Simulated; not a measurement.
# InGa2: candidate structures, part 3 of 3

Aim: relax 2 candidate structures of InGa2 by the same steps and rank them by energy.

DFT PBE, scalar-relativistic, plane waves, PAW.

**7. Coarse relaxation (candidate B)**

The input, input.yaml:

```yaml
crystal:
  lattice:
    - [0.0, 3.9124044552, 3.9124044552]
    - [3.9124044552, 0.0, 3.9124044552]
    - [3.9124044552, 3.9124044552, 0.0]
  atoms:
    - { symbol: In, position: [0.0, 0.0, 0.0] }
    - { symbol: In, position: [0.25, 0.25, 0.25] }
    - { symbol: Ga, position: [0.625, 0.625, 0.625] }
    - { symbol: Ga, position: [0.125, 0.625, 0.625] }
    - { symbol: Ga, position: [0.625, 0.625, 0.125] }
    - { symbol: Ga, position: [0.625, 0.125, 0.625] }
basis:
  ecutwfc: 420
kpoints:
  mp_grid: { grid: [4, 4, 4] }
hamiltonian:
  xc: pbe
scf:
  occupations: { method: gaussian, width: 0.1 }
  lower_state_search: "off"
output:
  forces: true
  stress: true
  eigenvalues: true
relax:
  adjacent_minimum: "off"
  f_tol: 0.04
  max_steps: 70
  cell: { stress_tol: 0.4 }
```

Started as:

```
$ dft run input.yaml --threads 1 --pin off --max-ram 2560MiB --backend cpu --events-out ev --progress --plain --runs-dir out
```

What it wrote:

```text
Warning: RAYON_NUM_THREADS=1 ignored (pool sized by the plan → 1); use --threads N
Engine: dft, aarch64-unknown-linux-gnu
Pseudopotentials: kind: paw
Pseudopotential: In, paw, valence charge 13, recommended cutoff 420 eV (normal), In.paw
Pseudopotential: Ga, paw, valence charge 13, recommended cutoff 420 eV (normal), Ga.paw
Functional definition: PBE
  parameter kappa = 0.804
  parameter beta = 0.06672455060314922
  exchange = pbe_x(kappa = kappa, mu = beta*pi^2/3)
  correlation = pbe_c(beta = beta)
Crystal: 6 atoms, lattice volume = 119.774 Å³
Basis set: ecut = 420 eV, 2277 PW (Γ), exchange–correlation on 80×80×80 points (8 copies of the dense FFT grid, shifted against one another)
Bands: 47, of which v1, the nominal top of the filled ones, is band 39 counted from 1 (38 counted from 0)
Symmetry: 48 space group operations
Space group: Fd-3m (ITA 227), of the structure as read, at distance tolerance 4.9e-5 Å
k-points: 8 of 64
Non-local potential: In, projectors of the file, l = 0: 2, l = 1: 2, l = 2: 2, l = 3: 2
Non-local potential: Ga, projectors of the file, l = 0: 2, l = 1: 2, l = 2: 3, l = 3: 1
PAW form: soft (Blöchl's): semilocal exchange-correlation on the pseudo side does not see the compensation charge
PAW one-centre angular grid: In, 590 points (default); XC on 64 Gauss nodes
PAW one-centre angular grid: Ga, 590 points (default); XC on 64 Gauss nodes
Initial density: superposition of atomic densities (neutral atoms: chi_scale 0, normalization atom), corrected by the library's trained network
Initial wavefunctions: pseudopotential atomic-orbital guess
Functional: x = pbe(κ = 0.804, μ = 0.2195149727645171), c = pbe(β = 0.06672455060314922)
SCF iter   1: F=—  HF=-26327.514576 eV  |F-HF|=—  |Δ(HF+E_count)|=         —  Δρ=2.29e-3  dr2=6.81e-3  ethr=1.77e-3  ⟨swp⟩=5.9  Hψ=1328  notcnv=0
preconditioner: auto → Kerker (q_TF=auto, 2.540 Å⁻¹)  [metal: Δε(μ)=0.059 eV  Ē_g=15.424 eV  σ=0.100 eV  W_gap=0.32  n_scr=26 (ndim 8)  ℏωp=30.0 eV  f_vac=0.000  D(μ)=4.62/eV (n_scr^D=26)]
SCF iter   2: F=—  HF=-26327.509556 eV  |F-HF|=—  |Δ(HF+E_count)|=   5.02e-3  Δρ=1.43e-3  dr2=2.98e-3  ethr=8.73e-6  ⟨swp⟩=2.0  Hψ=682  notcnv=0
SCF iter   3: F=—  HF=-26327.508773 eV  |F-HF|=—  |Δ(HF+E_count)|=   7.83e-4  Δρ=8.22e-4  dr2=1.05e-3  ethr=3.82e-6  ⟨swp⟩=2.8  Hψ=649  notcnv=0
SCF iter   4: F=—  HF=-26327.508444 eV  |F-HF|=—  |Δ(HF+E_count)|=   3.29e-4  Δρ=2.89e-4  dr2=6.35e-5  ethr=1.35e-6  ⟨swp⟩=2.2  Hψ=494  notcnv=0
SCF iter   5: F=—  HF=-26327.508415 eV  |F-HF|=—  |Δ(HF+E_count)|=   2.93e-5  Δρ=7.03e-5  dr2=4.51e-6  ethr=8.14e-8  ⟨swp⟩=2.0  Hψ=668  notcnv=0
SCF iter   6: F=—  HF=-26327.508414 eV  |F-HF|=—  |Δ(HF+E_count)|=   1.18e-6  Δρ=1.61e-5  dr2=2.12e-7  ethr=5.78e-9  ⟨swp⟩=2.0  Hψ=672  notcnv=0
SCF iter   7: F=-26327.508414 eV  HF=-26327.508414 eV  |F-HF|=2.63e-9  |Δ(HF+E_count)|=   1.75e-8  Δρ=2.59e-6  dr2=5.81e-9  ethr=1.28e-10  ⟨swp⟩=7.8  Hψ=1682  notcnv=0
SCF 1 converged in 7 iterations: F = -26327.508414 eV  dr2 = 5.81e-9
relax step   1: F+E_penalty+E_count = -26327.50841384 eV  Δ(F+E_penalty+E_count) = +0.000e0 eV  max|allowed force component| = 9.252e-18 eV/Å  Δτ_max = 0.0000 Å  P = +5.425 GPa  Ω = 119.774 Å³  (7 SCF iters, dr2 threshold 1.00e-7 eV, accepted)
Crystal: 6 atoms, lattice volume = 132.488 Å³
Basis set: ecut = 420 eV, 2637 PW (Γ), exchange–correlation on 80×80×80 points (8 copies of the dense FFT grid, shifted against one another)
Initial density: handed on by an earlier stage of this run
Initial wavefunctions: those handed on with the density
iter 1 solved again at ethr=2.36e-5 eV; its pass at ethr=3.10e-3 eV (dr2=1.84e-2 eV) is discarded
SCF iter   1: F=—  HF=-26327.710662 eV  |F-HF|=—  |Δ(HF+E_count)|=         —  Δρ=2.89e-3  dr2=1.89e-2  ethr=2.36e-5  ⟨swp⟩=1.5  Hψ=2188  notcnv=0
preconditioner: auto → Kerker (q_TF=auto, 2.498 Å⁻¹)  [metal: Δε(μ)=0.088 eV  Ē_g=15.147 eV  σ=0.100 eV  W_gap=0.45  n_scr=26 (ndim 8)  ℏωp=28.5 eV  f_vac=0.000  D(μ)=5.06/eV (n_scr^D=50)]
SCF iter   2: F=—  HF=-26327.706614 eV  |F-HF|=—  |Δ(HF+E_count)|=   4.05e-3  Δρ=1.91e-3  dr2=8.50e-3  ethr=2.36e-5  ⟨swp⟩=1.0  Hψ=376  notcnv=0
SCF iter   3: F=—  HF=-26327.704778 eV  |F-HF|=—  |Δ(HF+E_count)|=   1.84e-3  Δρ=6.13e-4  dr2=6.07e-4  ethr=1.09e-5  ⟨swp⟩=2.0  Hψ=687  notcnv=0
SCF iter   4: F=—  HF=-26327.704171 eV  |F-HF|=—  |Δ(HF+E_count)|=   6.07e-4  Δρ=3.02e-4  dr2=9.19e-5  ethr=7.78e-7  ⟨swp⟩=2.0  Hψ=688  notcnv=0
SCF iter   5: F=—  HF=-26327.704161 eV  |F-HF|=—  |Δ(HF+E_count)|=   1.06e-5  Δρ=5.83e-5  dr2=7.17e-6  ethr=1.18e-7  ⟨swp⟩=3.0  Hψ=691  notcnv=0
SCF iter   6: F=-26327.704159 eV  HF=-26327.704159 eV  |F-HF|=1.38e-7  |Δ(HF+E_count)|=   1.51e-6  Δρ=1.55e-5  dr2=3.90e-7  ethr=7.69e-10  ⟨swp⟩=5.9  Hψ=2004  notcnv=0
SCF 2 converged in 6 iterations: F = -26327.704159 eV  dr2 = 3.90e-7
relax step   2: F+E_penalty+E_count = -26327.70415892 eV  Δ(F+E_penalty+E_count) = -1.957e-1 eV  max|allowed force component| = 3.701e-17 eV/Å  Δτ_max = 0.0000 Å  P = +0.085 GPa  Ω = 132.488 Å³  energy of the carried Pulay correction = -4.107e-3 eV  (6 SCF iters, dr2 threshold 6.00e-7 eV, accepted)
Initial wavefunctions: pseudopotential atomic-orbital guess (no wavefunctions were taken with the density)
iter 1 solved again at ethr=2.92e-7 eV; its pass at ethr=3.10e-3 eV (dr2=2.27e-4 eV) is discarded
SCF iter   1: F=—  HF=-26327.698843 eV  |F-HF|=—  |Δ(HF+E_count)|=         —  Δρ=1.14e-3  dr2=4.20e-5  ethr=2.92e-7  ⟨swp⟩=2.2  Hψ=2096  notcnv=0
preconditioner: auto → Kerker (q_TF=auto, 2.498 Å⁻¹)  [metal: Δε(μ)=0.095 eV  Ē_g=15.089 eV  σ=0.100 eV  W_gap=0.47  n_scr=26 (ndim 8)  ℏωp=28.5 eV  f_vac=0.000  D(μ)=4.94/eV (n_scr^D=50)]
SCF iter   2: F=—  HF=-26327.705426 eV  |F-HF|=—  |Δ(HF+E_count)|=   6.58e-3  Δρ=5.82e-4  dr2=1.33e-5  ethr=5.38e-8  ⟨swp⟩=2.9  Hψ=672  notcnv=0
SCF iter   3: F=—  HF=-26327.707628 eV  |F-HF|=—  |Δ(HF+E_count)|=   2.20e-3  Δρ=8.41e-5  dr2=3.96e-7  ethr=1.71e-8  ⟨swp⟩=2.0  Hψ=686  notcnv=0
SCF iter   4: F=—  HF=-26327.707682 eV  |F-HF|=—  |Δ(HF+E_count)|=   5.43e-5  Δρ=1.10e-5  dr2=6.60e-8  ethr=5.07e-10  ⟨swp⟩=2.0  Hψ=691  notcnv=0
SCF iter   5: F=-26327.707683 eV  HF=-26327.707683 eV  |F-HF|=1.79e-8  |Δ(HF+E_count)|=   2.39e-7  Δρ=2.40e-6  dr2=3.38e-9  ethr=4.92e-12  ⟨swp⟩=3.8  Hψ=1502  notcnv=0
SCF 3 converged in 5 iterations: F = -26327.707683 eV  dr2 = 3.38e-9
relax step   3: F+E_penalty+E_count = -26327.70768273 eV  Δ(F+E_penalty+E_count) = -3.524e-3 eV  max|allowed force component| = 3.624e-17 eV/Å  Δτ_max = 0.0000 Å  P = +0.072 GPa  Ω = 132.488 Å³  stress off target by 7.18e-2 GPa  SCF on the basis re-selected at this cell (its energy is not comparable with the rows above)  (5 SCF iters)
basis re-selected at this cell: Δ(F+E_penalty+E_count) = -3.524e-3 eV, ΔP = -0.014 GPa vs the last step (what re-selecting the basis moved, of the pressure what is left beyond the Pulay correction that the steps carried, after the strain that the cell walked since its last selection, with what the two solves' SCF thresholds leave and, on support functions, any second-order correction that the steps lacked; it is no measure of the basis error at this ecutwfc). This SCF's stress stands 7.18e-2 GPa from its target on what of the cell is left free (relax.cell.stress_tol is 4.00e-1 GPa) and its largest allowed force component is 3.62e-17 eV/Å (relax.f_tol is 4.00e-2 eV/Å): within both
SCF converged after 5 iterations
Free energy (F): -26327.707683 eV
Harris-Foulkes:  -26327.707683 eV  (|F-HF|=1.79e-8)
Internal energy: -26327.682950 eV  (E = F + TS)
E sigma→0 (E₀):  -26327.695316 eV
Entropy (-TS):   -0.024733 eV (-4.122 meV/atom)
Fermi energy:    9.535266 eV
--- Per-component energies (eV) ---
  E_band       = -218.345934
  E_kinetic    = 939.037381
  E_local      = -9668.359670  (includes V_loc(G=0)·N_el)
  E_nonlocal   = 2419.676497
  E_hartree    = 4369.678732
  E_xc         = -709.265295
  E_vxc        = -431.864824  (∫ρ·V_xc dr)
  E_paw        = -16243.901749  (= ΣΔE_a)
  E_vpaw       = -2216.188434  (= ΣTr[D̂ρ^β])
  E_aug_tail   = -0.000448  (compensation charges beyond the density's cutoff)
  E_ewald      = -7434.548398
  E_smearing   = -0.024733  (= −TS)
  E_closure    = 0.000000  (closes the sum)
  Σ components = -26327.707683   (vs F -26327.707683, Δ=0.00e0)
--- Forces (eV/Å), atoms counted from 1 ---
  atom   1  In     0.00000000    -0.00000000     0.00000000
  atom   2  In    -0.00000000     0.00000000    -0.00000000
  atom   3  Ga     0.00000000    -0.00000000    -0.00000000
  atom   4  Ga     0.00000000    -0.00000000    -0.00000000
  atom   5  Ga     0.00000000    -0.00000000     0.00000000
  atom   6  Ga     0.00000000    -0.00000000    -0.00000000
  max |Σ_I F_I| component: 4.63e-18 eV/Å
--- Stress (GPa, compression-positive) ---
        0.071806      -0.000000      -0.000000
       -0.000000       0.071806      -0.000000
       -0.000000      -0.000000       0.071806
  P = ⅓ Tr σ = 0.0718 GPa (0.718 kbar)
--- Band table (eV; the first three rows and the last of 8) ---
  k-point 0: bands = ["-5.6270", "-5.5176", "-5.5176", "-5.5176", "-5.4987", "-5.4987", "-5.3923", "-5.3923", "-5.3923", "-5.2840", "-5.2840", "-5.2816", "-5.2816", "-5.2816", "-5.2504", "-5.2504", "-5.2504", "-5.1389", "-5.1389", "-5.1389", "-5.0446", "-5.0446", "-5.0207", "-5.0207", "-5.0207", "-4.9378", "-4.9378", "-4.9378", "-4.9133", "-4.9133", "-0.8703", "5.4648", "5.7214", "6.0608", "6.0608", "6.0608", "7.0618", "7.0618", "7.0618", "7.9514", "9.6075", "9.6075", "9.8620", "9.8620", "9.8620", "16.4905", "16.4905"]
  k-point 1: bands = ["-5.5910", "-5.5021", "-5.5012", "-5.5012", "-5.4632", "-5.4632", "-5.4009", "-5.3857", "-5.3857", "-5.3059", "-5.3059", "-5.2860", "-5.2819", "-5.2799", "-5.2799", "-5.2548", "-5.2548", "-5.1906", "-5.1906", "-5.1389", "-5.0364", "-5.0364", "-5.0336", "-5.0137", "-5.0137", "-4.9412", "-4.9412", "-4.9280", "-4.9073", "-4.9073", "-0.4471", "3.1752", "4.9964", "5.6357", "5.6357", "6.7544", "7.4022", "7.4022", "7.5079", "8.8558", "8.8558", "10.1331", "12.1224", "12.3284", "12.3284", "13.7319", "14.2899"]
  k-point 2: bands = ["-5.5585", "-5.4931", "-5.4931", "-5.4617", "-5.4062", "-5.3967", "-5.3967", "-5.3543", "-5.3543", "-5.3534", "-5.3345", "-5.3345", "-5.3007", "-5.3007", "-5.2823", "-5.2648", "-5.2648", "-5.2487", "-5.2487", "-5.1389", "-5.0523", "-5.0523", "-5.0151", "-4.9885", "-4.9885", "-4.9517", "-4.9517", "-4.9432", "-4.8948", "-4.8948", "0.5186", "1.3491", "4.7549", "5.4679", "5.4679", "6.1413", "6.8995", "6.8995", "9.3918", "10.8988", "10.8988", "10.9568", "11.3017", "11.3017", "14.2649", "14.4203", "14.8309"]
  k-point 7: bands = ["-5.4712", "-5.4712", "-5.4669", "-5.4669", "-5.4002", "-5.4002", "-5.3926", "-5.3926", "-5.3634", "-5.3634", "-5.3339", "-5.3339", "-5.3162", "-5.3162", "-5.2869", "-5.2869", "-5.2437", "-5.2437", "-5.2221", "-5.2221", "-5.0526", "-5.0526", "-4.9925", "-4.9925", "-4.9722", "-4.9722", "-4.9442", "-4.9442", "-4.9016", "-4.9016", "1.5564", "1.5564", "2.8476", "2.8476", "6.6469", "6.6469", "7.5565", "7.5565", "11.3142", "11.3142", "11.7578", "11.7578", "11.9064", "11.9064", "12.9130", "12.9130", "15.4640"]
--- Relaxed structure (2 steps of the walk, 2 accepted, 1 SCFs on fresh bases) ---
  F+E_penalty+E_count = -26327.70768273 eV   max|allowed force component| = 3.624e-17 eV/Å   (the final SCF, on the basis selected at the relaxed cell)
  cell:  # Å, volume = 132.4879 Å³
    - [-1.528611609868677e-34, 4.046212876745067, 4.046212876745067]
    - [4.046212876745067, -1.0190744065791179e-34, 4.046212876745067]
    - [4.046212876745067, 4.046212876745067, 1.5286116098686772e-34]
  atoms:
    - { symbol: In, position: [2.5160082631272853e-34, -1.6846316196591386e-33, -8.970116416366845e-34] }
    - { symbol: In, position: [0.24999999999999997, 0.24999999999999997, 0.24999999999999997] }
    - { symbol: Ga, position: [0.6249999999999999, 0.6249999999999999, 0.6249999999999999] }
    - { symbol: Ga, position: [0.125, 0.6249999999999999, 0.6249999999999998] }
    - { symbol: Ga, position: [0.6249999999999999, 0.6249999999999999, 0.125] }
    - { symbol: Ga, position: [0.6249999999999999, 0.125, 0.6249999999999998] }
```

Wall time 11 s (1 thread of Arm Neoverse V1, shared host); peak memory 0.4 GiB.

Relaxation path:

| step | E - E(step 1) (eV/cell) | largest force component (eV/Å) | pressure (GPa) | volume (Å³) |
| --- | --- | --- | --- | --- |
| 1 | 0.0000 | 0.0000 | 5.42 | 119.77 |
| 2 | -0.1957 | 0.0000 | 0.09 | 132.49 |
| 3 | -0.1993 | 0.0000 | 0.07 | 132.49 |

Step 1 is the start. Step 3 repeats the geometry before it on a plane-wave basis chosen anew for that cell, so its energy need not be comparable with the rows above.

Lengths and angles in the start's conventional setting:

|  | before | after | change |
| --- | --- | --- | --- |
| a (Å) | 7.825 | 8.092 | +3.4 % |
| b (Å) | 7.825 | 8.092 | +3.4 % |
| c (Å) | 7.825 | 8.092 | +3.4 % |
| volume (Å³/atom) | 19.96 | 22.08 | +10.6 % |
| shortest distance (Å) | 2.766 | 2.861 | +3.4 % |
| space group (0.01 Å) | Fd-3m | Fd-3m | same |

The run keeps the 48 symmetry operations of the start, so it could not have lowered the symmetry.

**8. Relaxing cell and atoms (candidate B)**

The input, input.yaml:

```yaml
crystal:
  lattice:
    - [0.0, 4.0462128767, 4.0462128767]
    - [4.0462128767, 0.0, 4.0462128767]
    - [4.0462128767, 4.0462128767, 0.0]
  atoms:
    - { symbol: In, position: [0.5, 0.5, 0.5] }
    - { symbol: In, position: [0.75, 0.75, 0.75] }
    - { symbol: Ga, position: [0.125, 0.125, 0.125] }
    - { symbol: Ga, position: [0.625, 0.125, 0.125] }
    - { symbol: Ga, position: [0.125, 0.125, 0.625] }
    - { symbol: Ga, position: [0.125, 0.625, 0.125] }
basis:
  ecutwfc: 420
kpoints:
  mp_grid: { grid: [8, 8, 8] }
hamiltonian:
  xc: pbe
scf:
  occupations: { method: gaussian, width: 0.1 }
output:
  forces: true
  stress: true
  eigenvalues: true
relax:
  adjacent_minimum: "off"
  f_tol: 0.01
  max_steps: 80
  cell: { stress_tol: 0.05 }
```

Started as:

```
$ dft run input.yaml --threads 1 --pin off --max-ram 2560MiB --backend cpu --events-out ev --progress --plain --runs-dir out
```

What it wrote, shortened:

```text
Warning: RAYON_NUM_THREADS=1 ignored (pool sized by the plan → 1); use --threads N
[...]
[... 4 set-up lines as earlier in the session ...]
[...]
Crystal: 6 atoms, lattice volume = 132.488 Å³
[...]
  cell:  # Å, volume = 133.4337 Å³
    - [-2.4203017156254052e-34, 4.05581876465354, 4.05581876465354]
    - [4.05581876465354, 0.0, 4.05581876465354]
    - [4.05581876465354, 4.05581876465354, -1.910764512335846e-34]
  atoms:
    - { symbol: In, position: [0.5, 0.5, 0.5] }
    - { symbol: In, position: [0.75, 0.75, 0.75] }
    - { symbol: Ga, position: [0.125, 0.125, 0.125] }
    - { symbol: Ga, position: [0.625, 0.125, 0.125] }
    - { symbol: Ga, position: [0.125, 0.125, 0.625] }
    - { symbol: Ga, position: [0.125, 0.625, 0.125] }
```

Run time: 38 s. Hardware: 1 thread of Arm Neoverse V1, shared host; peak memory 0.47 GiB.

The steps of the relaxation:

| step | E - E(step 1) (eV/cell) | largest force component (eV/Å) | pressure (GPa) | volume (Å³) |
| --- | --- | --- | --- | --- |
| 1 | 0.0000 | 0.0000 | 0.32 | 132.49 |
| 2 | -0.0008 | 0.0000 | 0.04 | 133.43 |
| 3 | -0.0010 | 0.0000 | 0.04 | 133.43 |

Step 1 is the start. Step 3 repeats the geometry before it on a plane-wave basis chosen anew for that cell, so its energy need not be comparable with the rows above.

Lengths and angles in the start's conventional setting:

|  | before | after | change |
| --- | --- | --- | --- |
| a (Å) | 8.092 | 8.112 | +0.2 % |
| b (Å) | 8.092 | 8.112 | +0.2 % |
| c (Å) | 8.092 | 8.112 | +0.2 % |
| volume (Å³/atom) | 22.08 | 22.24 | +0.7 % |
| shortest distance (Å) | 2.861 | 2.868 | +0.2 % |
| space group (0.01 Å) | Fd-3m | Fd-3m | same |

The run keeps the 48 symmetry operations of the start, so it could not have lowered the symmetry.

**9. Results**

This closing draws on all 3 parts.

Formation energies count from the elements, computed with the same settings in runs not shown here.

Rows marked E are candidates relaxed earlier by the same steps.

```
candidate                                    start  space group at the end  atoms  volume (Å³/atom)  energy above the lowest (meV/atom)  gap on the mesh (eV)  formation energy (eV/atom)
        B  cubic Laves (C15) type (Fd-3m, No. 227)                   Fd-3m      6             22.24                                 0.0                  0.00                      +0.044
        A             Cu2Sb type (P4/nmm, No. 129)                  P4/nmm      6             23.08                                 7.4                  0.00                      +0.051
       E1              AlB2 type (P6/mmm, No. 191)                  P6/mmm      3             23.12                                19.2                  0.00                      +0.063
```

**Reading.** B (Fd-3m) is lowest, 7 meV/atom under A. The ranking holds among these candidates alone. The lowest formation energy here, +0.04 eV/atom, is positive, so the elements lie lower than the structures tried; another structure of the compound can lie lower.
